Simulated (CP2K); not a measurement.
# CH8BNO (SMILES C[BH-]([NH3+])O), run twice

Aim: the energy of CH8BNO at PM3.

The results are computed with CP2K 2026.2.

4 further runs of the same task are left out: 4 set aside as unsound or not needed.

### 1 Starting point

CH8BNO: 12 atoms, total charge 0, spin state singlet. SMILES: `C[BH-]([NH3+])O`. The shape is that of a GFN2-xTB optimisation. This is one conformer, not always the lowest.

Bond lengths: C1–B2 1.614 Å, B2–N3 1.797 Å, B2–O4 1.412 Å, C1–H5 1.089 Å, C1–H6 1.087 Å, C1–H7 1.088 Å, B2–H8 1.197 Å, N3–H9 1.012 Å, N3–H10 1.013 Å, N3–H11 1.013 Å, O4–H12 0.954 Å. Some angles: C1–B2–N3 101.8°, C1–B2–O4 113.6°, N3–B2–O4 102.8°, C1–B2–H8 116.4°, N3–B2–H8 101.7°, O4–B2–H8 117.2°, B2–C1–H5 112.8°, B2–C1–H6 110.1°, B2–C1–H7 112.1°, B2–N3–H9 109.7°.

### 2 Try one

Input file qs.inp:

```
&FORCE_EVAL
    METHOD Quickstep
    &DFT
        CHARGE 4
        MULTIPLICITY 1
        &QS
            METHOD PM3
            EPS_DEFAULT 1.0E-10
            &SE
                &COULOMB
                    CUTOFF [angstrom] 50
                    RC_RANGE [angstrom] 0
                &END
                &EXCHANGE
                    CUTOFF [angstrom] 50
                    RC_RANGE [angstrom] 0
                &END
            &END
        &END
        # no periodic images
        &POISSON
            PERIODIC NONE
            POISSON_SOLVER ANALYTIC
        &END
        # SCF settings
        &SCF
            SCF_GUESS ATOMIC
            EPS_SCF 1.0E-06
            MAX_SCF 32
            &OT ON
                MINIMIZER DIIS
                PRECONDITIONER FULL_SINGLE_INVERSE
            &END
            &OUTER_SCF
                EPS_SCF 1.0E-06
                MAX_SCF 2
            &END
        &END
        &PRINT
            &MOMENTS
                PERIODIC F
                REFERENCE COM
                MAX_MOMENT 1
            &END
            &MO_CUBES
                NLUMO 1
                NHOMO -1
                WRITE_CUBE F
            &END
            &HIRSHFELD OFF
            &END
        &END
    &END
    &SUBSYS
        # box in angstrom
        &CELL
            ABC [angstrom] 11.5 11.4 11.7
            PERIODIC NONE
        &END
        &COORD
            C      5.021900     6.601005     5.060500
            B      5.287790     5.211485     5.838010
            N      7.001370     4.875495     5.412550
            O      5.335880     5.349605     7.242650
            H      5.213110     6.528825     3.990830
            H      3.983270     6.900285     5.176060
            H      5.627090     7.413435     5.456680
            H      4.735410     4.243335     5.402280
            H      7.113990     4.894345     4.407180
            H      7.302390     3.986565     5.792870
            H      7.516730     5.632975     5.843950
            H      5.148480     4.538615     7.709170
        &END
    &END
&END

&GLOBAL
    PROJECT qs
    RUN_TYPE ENERGY
    PRINT_LEVEL MEDIUM
&END
```

The run is started by

```bash
$ OMP_NUM_THREADS=1 cp2k.psmp -i qs.inp > qs.out 2>&1
```

Output:

```text
CP2K| version string:                                       CP2K version 2026.2
[...]
 GLOBAL| Method name                                                        CP2K
[...]
 GLOBAL| Run type                                                         ENERGY
[...]
                             - Atoms:                                         12
[...]
                             - Spherical basis functions:                     24
[...]
 Number of electrons:                                                         22
[...]
     1 OT DIIS     0.80E-01    0.0     0.43201613       -20.5675920600 -2.06E+01
[...]
     8 OT DIIS     0.80E-01    0.0     0.00000100       -24.9298600862 -8.11E-10
  *** SCF run converged in     8 steps ***
  Core-core repulsion energy [eV]:                           1748.71798713012254
  Core Hamiltonian energy [eV]:                             -1052.21433834232084
  Two-electron integral energy [eV]:                        -2749.75928216594821
  Electronic energy [eV]:                                   -2427.09397942529495
  Total energy [eV]:                                         -678.37599229517252
  Atomic reference energy [eV]:                               753.73501657655493
  Heat of formation [kcal/mol]:                              1737.82052169325311
[...]
 SE_DIPOLE| Moment [Debye]         -0.55641561       2.77065755       4.16014068
 SE_DIPOLE| Derivative [a.u.]       0.00000000       0.00000000       0.00000000
 *** WARNING in qs_scf_post_se.F:140 :: Printing of MO cube files not ***
 *** implemented for Semi-Empirical method.                           ***
 ENERGY| Total FORCE_EVAL ( QS ) energy [hartree]            -24.929860086175843
[...]
```

Wall time 2.7 s (1 thread of Intel Xeon Platinum 8259CL at 2.50GHz (Skylake/Cascade Lake), shared host); peak memory 0.18 GiB.

### 3 Reading the log

The run finished; that doesn't make the result usable.

What is wrong: the charge typed isn't that of the species meant. To mend it: charge 0 in place of 4.

### 4 Try two

Input file run.inp:

```
&FORCE_EVAL
  METHOD QS
  &DFT
    CHARGE 0
    MULTIPLICITY 1
    &QS
      METHOD PM3
      EPS_DEFAULT 1.0E-10
      &SE
        &COULOMB
          CUTOFF [angstrom] 50
          RC_RANGE [angstrom] 0
        &END COULOMB
        &EXCHANGE
          CUTOFF [angstrom] 50
          RC_RANGE [angstrom] 0
        &END EXCHANGE
      &END SE
    &END QS
    &POISSON
      PERIODIC NONE
      POISSON_SOLVER ANALYTIC
    &END POISSON
    &SCF
      SCF_GUESS ATOMIC
      EPS_SCF 1.0E-06
      MAX_SCF 40
      &OT ON
        MINIMIZER DIIS
        PRECONDITIONER FULL_SINGLE_INVERSE
      &END OT
      &OUTER_SCF
        EPS_SCF 1.0E-06
        MAX_SCF 5
      &END OUTER_SCF
    &END SCF
    ! extra output
    &PRINT
      &MOMENTS
        PERIODIC F
        REFERENCE COM
        MAX_MOMENT 1
      &END MOMENTS
      &MO_CUBES
        NLUMO 1
        NHOMO -1
        WRITE_CUBE F
      &END MO_CUBES
      &HIRSHFELD OFF
      &END HIRSHFELD
    &END PRINT
  &END DFT
  ! structure
  &SUBSYS
    ! box in angstrom
    &CELL
      ABC [angstrom] 11.5 11.4 11.7
      PERIODIC NONE
    &END CELL
    &COORD
      C      5.021900     6.601005     5.060500
      B      5.287790     5.211485     5.838010
      N      7.001370     4.875495     5.412550
      O      5.335880     5.349605     7.242650
      H      5.213110     6.528825     3.990830
      H      3.983270     6.900285     5.176060
      H      5.627090     7.413435     5.456680
      H      4.735410     4.243335     5.402280
      H      7.113990     4.894345     4.407180
      H      7.302390     3.986565     5.792870
      H      7.516730     5.632975     5.843950
      H      5.148480     4.538615     7.709170
    &END COORD
  &END SUBSYS
&END FORCE_EVAL
&GLOBAL
  PROJECT run
  RUN_TYPE ENERGY
  PRINT_LEVEL MEDIUM
&END GLOBAL
```

The run is started by

```bash
$ OMP_NUM_THREADS=1 cp2k.psmp -i run.inp -o run.out
```

Output:

```text
CP2K| version string:                                       CP2K version 2026.2
[...]
 GLOBAL| Method name                                                        CP2K
[...]
 GLOBAL| Run type                                                         ENERGY
[...]
                             - Atoms:                                         12
[...]
                             - Spherical basis functions:                     24
[...]
 Number of electrons:                                                         26
[...]
     1 OT DIIS     0.80E-01    0.0     0.33271102       -23.2270536508 -2.32E+01
[...]
    12 OT DIIS     0.80E-01    0.0     0.00000077       -27.8670080499 -1.65E-10
  *** SCF run converged in    12 steps ***
  Core-core repulsion energy [eV]:                           1748.71798713012254
  Core Hamiltonian energy [eV]:                             -1170.81964400764059
  Two-electron integral energy [eV]:                        -2672.39639220158551
  Electronic energy [eV]:                                   -2507.01784010843312
  Total energy [eV]:                                         -758.29985297831081
  Atomic reference energy [eV]:                               753.73501657655493
  Heat of formation [kcal/mol]:                              -105.26763652782260
[...]
 SE_DIPOLE| Moment [Debye]         -4.09952295       1.92357720       1.39417694
 SE_DIPOLE| Derivative [a.u.]       0.00000000       0.00000000       0.00000000
 *** WARNING in qs_scf_post_se.F:140 :: Printing of MO cube files not ***
 *** implemented for Semi-Empirical method.                           ***
 ENERGY| Total FORCE_EVAL ( QS ) energy [hartree]            -27.867008049853609
[...]
```

Run time: 2.1 s. Hardware: 1 thread of Intel Xeon Platinum 8259CL at 2.50GHz (Skylake/Cascade Lake), shared host; peak memory 0.18 GiB.

### 5 Summary of results

At PM3:

```
         quantity            value
     total energy     -27.86701 Eh
    dipole moment           4.74 D
heat of formation  -105.3 kcal/mol
```
